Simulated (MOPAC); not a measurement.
# C3H4F2GeO (SMILES C#[C][Ge]([F])([F])[O]C) at PM6-D3H4, part 2 of 2

MOPAC 23.2.5. The steps go on from the part before.

### Step 3. The doublet cation: a geometry optimisation at PM6-D3H4

The input, calc.mop:

```
CHARGE=1 DOUBLET CYCLES=300 DISP UHF GNORM=0.05 PM6-D3H4 AUX(PRECISION=9) THREADS=1
job C3H4F2GeO

C     -3.211056 1     0.354129 1     0.639040 1
C     -2.014100 1     0.442010 1     0.553130 1
Ge    -0.228585 1     0.573976 1     0.426044 1
F      0.302426 1     2.036457 1    -0.291738 1
F      0.573399 1     0.512547 1     1.939024 1
O      0.477534 1    -0.698831 1    -0.529485 1
C      1.863308 1    -0.855099 1    -0.806877 1
H     -4.243778 1     0.278533 1     0.713182 1
H      2.229065 1     0.030794 1    -1.371685 1
H      1.879431 1    -1.776389 1    -1.437590 1
H      2.416147 1    -1.005419 1     0.146739 1
```

Command:

```console
$ mopac calc.mop
```

calc.out:

```text
MOPAC v23.2.5
PM6-D3H4 CALCULATION RESULTS

 *  PM6-D3H4   - CORRECT DISPERSION AND HYDROGEN BOND TERMS USING THE D3H4 METHOD
 *  DOUBLET    - SPIN STATE DEFINED AS A DOUBLET
 *  UHF        - UNRESTRICTED HARTREE-FOCK CALCULATION
 *
 *
 *
 *                 CHARGE ON SYSTEM = +1
 *
 *
 *
 *  THREADS=1  - MULTI-THREADING NOT USED
 *  CYCLES=    - DO A MAXIMUM OF 300 STEPS
 *  GNORM      - EXIT WHEN GRADIENT NORM DROPS BELOW 0.050
 *  AUX        - OUTPUT AUXILIARY INFORMATION
 *  DISP       - PRINT DISPERSION AND HYDROGEN BOND ENERGIES
CHARGE=1 DOUBLET CYCLES=300 DISP UHF GNORM=0.05 PM6-D3H4 AUX(PRECISION=9) THREADS=1
 job C3H4F2GeO

   ATOM   CHEMICAL          X               Y               Z
  NUMBER   SYMBOL      (ANGSTROMS)     (ANGSTROMS)     (ANGSTROMS)

     1       C         -3.21105600  *   0.35412900  *   0.63904000  *
     2       C         -2.01410000  *   0.44201000  *   0.55313000  *
     3      Ge         -0.22858500  *   0.57397600  *   0.42604400  *
     4       F          0.30242600  *   2.03645700  *  -0.29173800  *
     5       F          0.57339900  *   0.51254700  *   1.93902400  *
     6       O          0.47753400  *  -0.69883100  *  -0.52948500  *
     7       C          1.86330800  *  -0.85509900  *  -0.80687700  *
     8       H         -4.24377800  *   0.27853300  *   0.71318200  *
     9       H          2.22906500  *   0.03079400  *  -1.37168500  *
    10       H          1.87943100  *  -1.77638900  *  -1.43759000  *
    11       H          2.41614700  *  -1.00541900  *   0.14673900  *

          CARTESIAN COORDINATES

    NO.       ATOM           X           Y           Z

     1         C         -3.2111      0.3541      0.6390
     2         C         -2.0141      0.4420      0.5531
     3        Ge         -0.2286      0.5740      0.4260
     4         F          0.3024      2.0365     -0.2917
     5         F          0.5734      0.5125      1.9390
     6         O          0.4775     -0.6988     -0.5295
     7         C          1.8633     -0.8551     -0.8069
     8         H         -4.2438      0.2785      0.7132
     9         H          2.2291      0.0308     -1.3717
    10         H          1.8794     -1.7764     -1.4376
    11         H          2.4161     -1.0054      0.1467

           Empirical Formula: C3 H4 O Ge F2  =    11 atoms

      MOLECULAR POINT GROUP   :   Cs

 DOUBLET STATE CALCULATION

          UHF CALCULATION, NO. OF ALPHA ELECTRONS =   20
                           NO. OF BETA  ELECTRONS =   19

          Geometry optimization using EF

          DIAGONAL MATRIX USED AS START HESSIAN

 CYCLE:     1 TIME:   0.031 TIME LEFT:  2.00D  GRAD.:   181.697 HEAT:  95.40207
 CYCLE:     2 TIME:   0.000 TIME LEFT:  2.00D  GRAD.:    93.188 HEAT:  84.40291
 CYCLE:     3 TIME:   0.008 TIME LEFT:  2.00D  GRAD.:    82.676 HEAT:  83.26254
 CYCLE:     4 TIME:   0.008 TIME LEFT:  2.00D  GRAD.:    84.523 HEAT:  82.33567
 CYCLE:     5 TIME:   0.000 TIME LEFT:  2.00D  GRAD.:    34.449 HEAT:  80.39288
 CYCLE:     6 TIME:   0.016 TIME LEFT:  2.00D  GRAD.:    33.242 HEAT:  79.78547
 CYCLE:     7 TIME:   0.008 TIME LEFT:  2.00D  GRAD.:    32.545 HEAT:  79.64630
 CYCLE:     8 TIME:   0.000 TIME LEFT:  2.00D  GRAD.:    10.327 HEAT:  79.45262
 CYCLE:     9 TIME:   0.008 TIME LEFT:  2.00D  GRAD.:    12.119 HEAT:  79.25748
 CYCLE:    10 TIME:   0.000 TIME LEFT:  2.00D  GRAD.:    11.210 HEAT:  79.01425
[... 146 lines of further cycles ...]
 CYCLE:   157 TIME:   0.008 TIME LEFT:  2.00D  GRAD.:     0.135 HEAT:  76.78766
 CYCLE:   158 TIME:   0.000 TIME LEFT:  2.00D  GRAD.:     0.116 HEAT:  76.78762
 CYCLE:   159 TIME:   0.008 TIME LEFT:  2.00D  GRAD.:     0.550 HEAT:  76.78778
 CYCLE:   160 TIME:   0.000 TIME LEFT:  2.00D  GRAD.:     0.115 HEAT:  76.78762
 CYCLE:   161 TIME:   0.008 TIME LEFT:  2.00D  GRAD.:     0.084 HEAT:  76.78762
 CYCLE:   162 TIME:   0.000 TIME LEFT:  2.00D  GRAD.:     0.075 HEAT:  76.78762
 CYCLE:   163 TIME:   0.008 TIME LEFT:  2.00D  GRAD.:     0.065 HEAT:  76.78762
 CYCLE:   164 TIME:   0.000 TIME LEFT:  2.00D  GRAD.:     0.052 HEAT:  76.78762
 CYCLE:   165 TIME:   0.000 TIME LEFT:  2.00D  GRAD.:     0.052 HEAT:  76.78762
 CYCLE:   166 TIME:   0.008 TIME LEFT:  2.00D  GRAD.:     0.048 HEAT:  76.78762

     GRADIENT =  0.04841 IS LESS THAN CUTOFF =  0.05000

 -------------------------------------------------------------------------------
 CHARGE=1 DOUBLET CYCLES=300 DISP UHF GNORM=0.05 PM6-D3H4 AUX(PRECISION=9) THREADS=1
 job C3H4F2GeO

     GEOMETRY OPTIMISED USING EIGENVECTOR FOLLOWING (EF).
     SCF FIELD WAS ACHIEVED

                              PM6-D3H4 CALCULATION

          FINAL HEAT OF FORMATION =         76.78762 KCAL/MOL =     321.27941 KJ/MOL

          TOTAL ENERGY            =     -39834.80772 KCAL/MOL = ELECTRONIC ENERGY + CORE-CORE REPULSION
          ENERGY OF ATOMS         =      39896.55949 KCAL/MOL
                              SUM =         61.75176 KCAL/MOL
          DISPERSION ENERGY       =         -0.93378 KCAL/MOL
          H - H CORRECTION ENERGY =          3.96964 KCAL/MOL
                              SUM =         64.78762 KCAL/MOL = FINAL HEAT OF FORMATION

     *    WARNING - An energy term is incorrect or missing!

     *    FINAL HEAT OF FORMATION     =     76.78762 KCAL/MOL
     *    SUM OF CONTRIBUTIONS TO HoF =     64.78762 KCAL/MOL
     *                     DIFFERENCE =     12.00000 KCAL/MOL

          TOTAL ENERGY            =      -1727.40075 EV
          ELECTRONIC ENERGY       =      -5138.56575 EV
          CORE-CORE REPULSION     =       3411.16499 EV
          COSMO AREA              =        147.77 SQUARE ANGSTROMS
          COSMO VOLUME            =        137.87 CUBIC ANGSTROMS

          GRADIENT NORM           =          0.04841          =       0.01460 PER ATOM
          IONIZATION POTENTIAL    =         16.190609 EV
          ALPHA SOMO LUMO (EV)    =        -16.488 -5.368
          BETA  SOMO LUMO (EV)    =        -16.191 -7.838
          NO. OF ALPHA ELECTRONS  =         20
          NO. OF BETA  ELECTRONS  =         19
          MOLECULAR WEIGHT        =        166.6508         POINT GROUP:  Cs

          MOLECULAR DIMENSIONS (Angstroms)

            Atom       Atom       Distance
            H     9    H     8     6.87966
            H    11    F     4     3.72315
            F     5    H    10     3.59615

          SCF CALCULATIONS        =        194

          WALL-CLOCK TIME         =      0.922 SECONDS
          COMPUTATION TIME        =      0.916 SECONDS

   ATOM   CHEMICAL          X               Y               Z
  NUMBER   SYMBOL      (ANGSTROMS)     (ANGSTROMS)     (ANGSTROMS)

     1       C         -3.24984099  *   0.28779398  *   0.66689139  *
     2       C         -2.05695822  *   0.45292308  *   0.59015590  *
     3      Ge         -0.32993968  *   0.73028059  *   0.50139135  *
     4       F          0.35552534  *   1.86010820  *  -0.54243422  *
     5       F          0.69651311  *   0.49540534  *   1.81573659  *
     6       O          0.54488486  *  -0.74577380  *  -0.47237321  *
     7       C          1.87261322  *  -0.82079774  *  -0.70946290  *
     8       H         -4.28692802  *   0.14068859  *   0.73145042  *
     9       H          2.50868874  *   0.01466855  *  -0.33317470  *
    10       H          1.95575028  *  -0.99485084  *  -1.84952911  *
    11       H          2.17983035  *  -1.85947061  *  -0.30163895  *

                             CARTESIAN COORDINATES

   1    C       -3.249840993     0.287793984     0.666891386
   2    C       -2.056958220     0.452923082     0.590155897
   3   Ge       -0.329939684     0.730280586     0.501391355
   4    F        0.355525344     1.860108197    -0.542434220
   5    F        0.696513108     0.495405341     1.815736594
   6    O        0.544884857    -0.745773803    -0.472373211
   7    C        1.872613221    -0.820797743    -0.709462896
   8    H       -4.286928016     0.140688589     0.731450421
   9    H        2.508688744     0.014668554    -0.333174701
  10    H        1.955750279    -0.994850839    -1.849529106
  11    H        2.179830354    -1.859470611    -0.301638953

           Empirical Formula: C3 H4 O Ge F2  =    11 atoms

      MOLECULAR POINT GROUP   :   Cs

          ALPHA EIGENVALUES
 -43.99961 -43.70633 -38.01809 -31.37915 -30.24905 -25.55048 -23.32954 -22.93355
 -21.92747 -21.53913 -20.13052 -19.97232 -19.88268 -19.50996 -18.54265 -18.35142
 -17.71207 -17.37340 -16.53115 -16.48783  -5.36811  -4.66248  -3.89366  -3.10450
  -2.57747  -2.52205  -2.13760  -0.99420  -0.37204   0.16056   0.77189   2.18992

           BETA EIGENVALUES
 -44.00328 -43.70889 -35.17748 -31.37184 -29.06995 -25.45572 -23.00012 -21.40587
 -21.06081 -20.34771 -20.09003 -19.86641 -19.78320 -19.50055 -18.49283 -18.34015
 -16.74208 -16.48494 -16.19061  -7.83827  -4.95179  -4.64401  -3.85063  -3.00836
  -2.48609  -2.30720  -1.74405  -0.64186  -0.14150   0.16758   0.77088   2.18922

              NET ATOMIC CHARGES AND DIPOLE CONTRIBUTIONS

  ATOM NO.   TYPE          CHARGE      No. of ELECS.   s-Pop       p-Pop
    1          C           0.197362        3.8026     1.17366     2.62897
    2          C          -0.555289        4.5553     1.15856     3.39673
    3         Ge           1.680496        2.3195     1.00172     1.31779
    4          F          -0.434488        7.4345     1.96067     5.47382
    5          F          -0.434871        7.4349     1.96068     5.47419
    6          O          -0.179667        6.1797     1.84885     4.33081
    7          C          -0.240391        4.2404     1.13330     3.10709
    8          H           0.213447        0.7866     0.78655
    9          H           0.208128        0.7919     0.79187
   10          H           0.271950        0.7280     0.72805
   11          H           0.273323        0.7267     0.72668
 DIPOLE           X         Y         Z       TOTAL
 POINT-CHG.    -0.574    -4.315    -2.391     4.967
 HYBRID        -0.061     0.154     0.099     0.193
 SUM           -0.636    -4.162    -2.291     4.793

          ATOMIC ORBITAL ELECTRON POPULATIONS

     Atom    s        px        py        pz
    1  C   1.17366   1.00388   0.81079   0.81431
    2  C   1.15856   1.07451   1.16102   1.16120
    3 Ge   1.00172   0.55379   0.36760   0.39640
    4  F   1.96067   1.90343   1.77886   1.79153
    5  F   1.96068   1.81359   1.95014   1.71047
    6  O   1.84885   1.31685   1.63903   1.37493
    7  C   1.13330   0.83236   1.16513   1.10960
    8  H   0.78655
    9  H   0.79187
   10  H   0.72805
   11  H   0.72668

                    (SZ)    =    0.500000
                    (S**2)  =    0.764809

          ATOMIC ORBITAL SPIN POPULATIONS

    Atom   Total    s     px     py     pz
         Atomic
    1  C -0.0060 -0.000 -0.000 -0.004 -0.001
    2  C  0.0018 -0.001 -0.001  0.002  0.001
    3 Ge -0.0440 -0.005 -0.008 -0.021 -0.010
    4  F -0.0018 -0.000  0.002 -0.004  0.001
    5  F -0.0017 -0.000  0.002 -0.001 -0.003
    6  O  0.8331  0.024  0.062  0.207  0.541
    7  C  0.0151 -0.013 -0.053  0.013  0.068
    8  H  0.0000  0.000
    9  H -0.0037 -0.004
   10  H  0.1023  0.102
   11  H  0.1051  0.105

 *                    *
 * JOB ENDED NORMALLY *
 *                    *

 TOTAL JOB TIME:             0.92 SECONDS

 == MOPAC DONE ==
```

Run time: 0.95 s. Hardware: 1 thread of Arm Neoverse N1, shared host.

Step by step:

| step | energy from the first frame kept (eV) | largest force (eV/Å) |
| --- | --- | --- |
| 0 | 0.0000 | 5.6790 |
| 7 | -0.6916 | 0.2134 |
| 14 | -0.7496 | 0.1386 |
| 21 | -0.7763 | 0.0913 |
| 28 | -0.7897 | 0.1022 |
| 35 | -0.7951 | 0.0312 |
| 42 | -0.7972 | 0.0403 |
| 49 | -0.8023 | 0.1034 |
| 56 | -0.8043 | 0.0203 |
| 63 | -0.8051 | 0.0603 |
| 70 | -0.8062 | 0.0297 |
| 77 | -0.8066 | 0.0268 |
| 84 | -0.8069 | 0.0058 |
| 91 | -0.8069 | 0.0089 |
| 98 | -0.8070 | 0.0132 |
| 105 | -0.8070 | 0.0102 |
| 112 | -0.8070 | 0.0446 |
| 119 | -0.8071 | 0.0167 |
| 126 | -0.8072 | 0.0188 |
| 133 | -0.8072 | 0.0264 |
| 140 | -0.8071 | 0.0242 |
| 147 | -0.8072 | 0.0052 |
| 154 | -0.8070 | 0.0486 |
| 161 | -0.8072 | 0.0024 |
| 165 | -0.8072 | 0.0015 |

After the run. Bond lengths: C1–C2 1.207 Å, C2–Ge3 1.751 Å, Ge3–F4 1.684 Å, Ge3–F5 1.684 Å, Ge3–O6 1.973 Å, O6–C7 1.351 Å, C1–H8 1.049 Å, C7–H9 1.115 Å, C7–H10 1.156 Å, C7–H11 1.157 Å. Some angles: C1–C2–Ge3 178.6°, C2–Ge3–F4 122.6°, C2–Ge3–F5 122.6°, C2–Ge3–O6 110.1°, F4–Ge3–F5 109.2°, F4–Ge3–O6 90.9°, F5–Ge3–O6 90.6°, Ge3–O6–C7 124.3°, C2–C1–H8 179.8°, O6–C7–H9 117.4°.

### Step 4. Summary of results

This closing draws on all 2 parts.

Level: PM6-D3H4.

```
                                                               quantity            value
                               run 1, PM6-D3H4: total energy at the end     -63.82854 Eh
                                         run 1, PM6-D3H4: dipole moment           2.50 D
                                           run 1, PM6-D3H4: HOMO energy        -10.99 eV
                                           run 1, PM6-D3H4: LUMO energy          0.02 eV
                                         run 1, PM6-D3H4: HOMO–LUMO gap         11.02 eV
                                     run 1, PM6-D3H4: dispersion energy     -3.69 kJ/mol
                                     run 1, PM6-D3H4: heat of formation  -141.1 kcal/mol
                                doublet cation: total energy at the end     -63.48081 Eh
                             doublet cation: HOMO energy (over α and β)        -16.19 eV
                             doublet cation: LUMO energy (over α and β)         -7.84 eV
                                      doublet cation: dispersion energy     -3.91 kJ/mol
                                      doublet cation: heat of formation    76.8 kcal/mol
                                                   doublet cation: ⟨S²⟩            0.765
adiabatic ionisation energy (to the doublet cation, no zero-point term)         9.449 eV
```

The adiabatic ionisation energy (to the doublet cation, no zero-point term) is 9.45 eV (912 kJ/mol). The optimisation (run 1, PM6-D3H4) took 63 steps and changed the energy by -0.191 eV. The optimisation (doublet cation) took 165 steps and changed the energy by -0.807 eV.
